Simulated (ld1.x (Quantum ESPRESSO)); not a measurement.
**Tb: generating and testing a TM potential**

Aim: build the potential from the settings below, then test how well it stands in for the atom: other configurations, scattering, ghost states and the plane-wave cutoff that it needs.

Method: ld1.x (Quantum ESPRESSO) 7.5, PBEsol, scalar-relativistic.

### Step 1. The design

The settings as typed:

- element: terbium (Tb, Z = 65)
- type: norm-conserving Troullier–Martins (Kleinman–Bylander form)
- frozen core: [Xe]
- valence charge: 11
- reference configuration: 4f9 5d0 6s2 6p0
- partial waves: 6s (bound): rc 3.80 bohr; 6p (bound, empty): rc 3.45 bohr; 5d (bound, empty): rc 3.20 bohr; 4f (bound): rc 1.45 bohr
- local potential: the f channel
- core correction: Bessel-smoothed model core, default radius (core density twice the valence density)

The nodes and maxima of the atom's own shells, from an earlier all-electron run, set the scale for the radii.

All-electron outer shells of the reference configuration (PBEsol, scalar-relativistic, ld1.x):

```
shell  level (eV)  outermost node (bohr)  outermost maximum (bohr)
   5s      -47.52                   0.64                      1.18
   5p      -24.85                   0.69                      1.35
   6s       -3.72                   1.60                      3.49
   4f       -3.07                      –                      0.56
   5d       -1.32                   0.78                      2.12
   6p       -1.15                   1.96                      4.83
```

### Step 2. Generation

Input file Tb.in:

```
 &input
   title='Tb', zed=65., rel=1, dft='PBESOL', iswitch=3,
   config='[Xe] 4f9 5d0 6s2 6p0',
   nld=4, rlderiv=4.10, eminld=-2.0, emaxld=5.0, deld=0.02
 /
 &inputp
   pseudotype=2, tm=.true., lloc=3,
   nlcc=.true., new_core_ps=.true.,
   file_pseudopw='Tb.UPF', file_wfcaegen='ae.wfc', file_wfcncgen='nc.wfc', file_beta='beta', file_chi='chi'
 /
4
6S  1  0   2.00   0.00  3.80  3.80  0.0
6P  2  1   0.00   0.00  3.45  3.45  0.0
5D  3  2   0.00   0.00  3.20  3.20  0.0
4F  4  3   9.00   0.00  1.45  1.45  0.0
 &test
   configts(1)='4f9 5d0 6s2 6p0'
 /
```

Command:

```console
ld1.x < Tb.in > Tb.out
```

What the program wrote to Tb.out (without the banner and most projector matrices):

```text
     Program LD1 v.7.5
     --------------------------- All-electron run ----------------------------

     Tb
     scalar relativistic calculation

     atomic number is 65.00
     dft =PBESOL   lsd =0 sic =0 latt =0  beta=0.20 tr2=1.0E-14
     Exchange-correlation= PBESOL
                           (   1   4  10   8   0   0   0)
     mesh =1263 r(mesh) =  99.54529 a.u. xmin = -7.00 dx = 0.01250
     1 Ry =  13.60569312 eV, c = 137.03599908

     n l     nl                  e(Ry)          e(Ha)          e(eV)
     1 0     1S 1( 2.00)     -3810.2350     -1905.1175    -51840.8878
     2 0     2S 1( 2.00)      -631.6364      -315.8182     -8593.8515
     2 1     2P 1( 6.00)      -561.3078      -280.6539     -7636.9822
     3 0     3S 1( 2.00)      -140.0765       -70.0382     -1905.8378
     3 1     3P 1( 6.00)      -118.3920       -59.1960     -1610.8054
     4 0     4S 1( 2.00)       -27.7230       -13.8615      -377.1910
     4 1     4P 1( 6.00)       -20.5838       -10.2919      -280.0573
     3 2     3D 1(10.00)       -90.1344       -45.0672     -1226.3415
     5 0     5S 1( 2.00)        -3.4927        -1.7464       -47.5212
     5 1     5P 1( 6.00)        -1.8267        -0.9134       -24.8539
     4 2     4D 1(10.00)       -10.7896        -5.3948      -146.8005
     4 3     4F 1( 9.00)        -0.2258        -0.1129        -3.0716
     5 2     5D 1( 0.00)        -0.0969        -0.0484        -1.3183
     6 0     6S 1( 2.00)        -0.2736        -0.1368        -3.7225
     6 1     6P 1( 0.00)        -0.0848        -0.0424        -1.1538

     final scf error:  7.7E-15 reached in  30 iterations

     Etot =  -23410.029872 Ry,  -11705.014936 Ha, -318509.682433 eV

     Ekin =   25196.564765 Ry,   12598.282382 Ha,  342816.727942 eV
     Encl =  -57221.323930 Ry,  -28610.661965 Ha, -778535.773482 eV
     Eh   =    9118.586760 Ry,    4559.293380 Ha,  124064.693169 eV
     Exc  =    -503.857466 Ry,    -251.928733 Ha,   -6855.330061 eV

     normalization and overlap integrals

     s(1S/1S) =  1.000000  <r> =   0.0215  <r2> =    0.0006  r(max) =   0.0136
     s(2S/2S) =  1.000000  <r> =   0.0915  <r2> =    0.0099  r(max) =   0.0772
     s(2P/2P) =  1.000000  <r> =   0.0809  <r2> =    0.0080  r(max) =   0.0632
     s(3S/3S) =  1.000000  <r> =   0.2395  <r2> =    0.0655  r(max) =   0.2205
     s(3P/3P) =  1.000000  <r> =   0.2382  <r2> =    0.0657  r(max) =   0.2150
     s(4S/4S) =  1.000000  <r> =   0.5416  <r2> =    0.3311  r(max) =   0.5031
     s(4P/4P) =  1.000000  <r> =   0.5738  <r2> =    0.3746  r(max) =   0.5289
     s(3D/3D) =  1.000000  <r> =   0.2166  <r2> =    0.0551  r(max) =   0.1761
     s(5S/5S) =  1.000000  <r> =   1.3263  <r2> =    1.9821  r(max) =   1.1772
     s(5P/5P) =  1.000000  <r> =   1.5733  <r2> =    2.8235  r(max) =   1.3507
     s(4D/4D) =  1.000000  <r> =   0.6239  <r2> =    0.4521  r(max) =   0.5491
     s(4F/4F) =  1.000000  <r> =   0.9100  <r2> =    1.1640  r(max) =   0.5561
     s(5D/5D) =  1.000000  <r> =   3.4268  <r2> =   15.0841  r(max) =   2.1183
     s(6S/6S) =  1.000000  <r> =   4.1444  <r2> =   19.5540  r(max) =   3.4925
     s(6P/6P) =  1.000000  <r> =   5.9048  <r2> =   40.3329  r(max) =   4.8337

     ------------------------ End of All-electron run ------------------------

     --------------------- Generating NC pseudopotential ---------------------

      Generating local pot.: lloc=3, matching radius rcloc =   1.4500

      Computing core charge for nlcc:

       r > 0.86 : true rho core
      Core charge pseudized with two Bessel functions
      Integrated core pseudo-charge :  30.07

      Wfc   6S  rcut= 3.764  Using Troullier-Martins method

      Wfc   6P  rcut= 3.492  Using Troullier-Martins method

      Wfc   5D  rcut= 3.240  Using Troullier-Martins method

     ------------------- End of pseudopotential generation -------------------

     [... the all-electron block is printed once more ...]


     Computing logarithmic derivative in   4.08321
     Computing logarithmic derivative in   4.08321
     Computing the partial wave expansion
     R is outside the sphere for l=    0 j= 0.00
     R is outside the sphere for l=    1 j= 0.00
     R is outside the sphere for l=    2 j= 0.00
       no projector for channel:   3

     ---------------------- Testing the pseudopotential ----------------------

     Tb
     scalar relativistic calculation

     atomic number is 65.00   valence charge is 11.00
     dft =PBESOL   lsd =0 sic =0 latt =0  beta=0.20 tr2=1.0E-14
     mesh =1263 r(mesh) =  99.54529 xmin = -7.00 dx = 0.01250

     n l     nl             e AE (Ry)        e PS (Ry)    De AE-PS (Ry)
     4 3     4F   1( 9.00)       -0.22576       -0.22576       -0.00000
     3 2     5D   1( 0.00)       -0.09690       -0.09690       -0.00000
     1 0     6S   1( 2.00)       -0.27360       -0.27360        0.00000
     2 1     6P   1( 0.00)       -0.08480       -0.08480       -0.00000

     eps = 3.5E-15  iter = 54

     Etot =  -23410.029872 Ry,  -11705.014936 Ha, -318509.682433 eV
     Etotps =  -175.245868 Ry,     -87.622934 Ha,   -2384.341495 eV

     Ekin =     236.483579 Ry,     118.241790 Ha,    3217.523005 eV
     Encl =    -389.444790 Ry,    -194.722395 Ha,   -5298.666302 eV
     Ehrt =      89.302254 Ry,      44.651127 Ha,    1215.019066 eV
     Ecxc =    -112.190222 Ry,     -56.095111 Ha,   -1526.425732 eV
     (Ecc =     -84.953175 Ry,     -42.476588 Ha,   -1155.846835 eV)
     Epseu=       0.603311 Ry,       0.301656 Ha,       8.208467 eV

     ---------------------- End of pseudopotential test ----------------------
```

It took 3.1 s on 1 thread of Neoverse-N1, shared host. (Generation and the later configuration tests together.)

All-electron and pseudo partial waves u(r) = r·R(r), from the program's wave files:

| r (bohr) | 6p AE | 6p PS |
| --- | --- | --- |
| 0.190 | -0.0650 | 0.0022 |
| 0.380 | 0.0864 | 0.0088 |
| 0.570 | 0.0644 | 0.0191 |
| 0.760 | -0.0519 | 0.0324 |
| 0.950 | -0.1411 | 0.0476 |
| 1.140 | -0.1772 | 0.0638 |
| 1.330 | -0.1691 | 0.0803 |
| 1.520 | -0.1320 | 0.0967 |
| 1.710 | -0.0787 | 0.1134 |
| 1.900 | -0.0182 | 0.1309 |
| 2.090 | 0.0437 | 0.1502 |
| 2.280 | 0.1035 | 0.1726 |
| 2.470 | 0.1593 | 0.1987 |
| 2.660 | 0.2103 | 0.2291 |
| 2.850 | 0.2560 | 0.2629 |
| 3.040 | 0.2965 | 0.2981 |
| 3.230 | 0.3319 | 0.3321 |
| 3.420 | 0.3623 | 0.3623 |
| 3.610 | 0.3879 | 0.3879 |
| 3.800 | 0.4089 | 0.4089 |
| 3.990 | 0.4255 | 0.4255 |
| 4.180 | 0.4381 | 0.4381 |
| 4.370 | 0.4469 | 0.4469 |
| 4.560 | 0.4523 | 0.4523 |
| 4.750 | 0.4546 | 0.4546 |
| 4.940 | 0.4541 | 0.4541 |

[end of part 1 of 2]
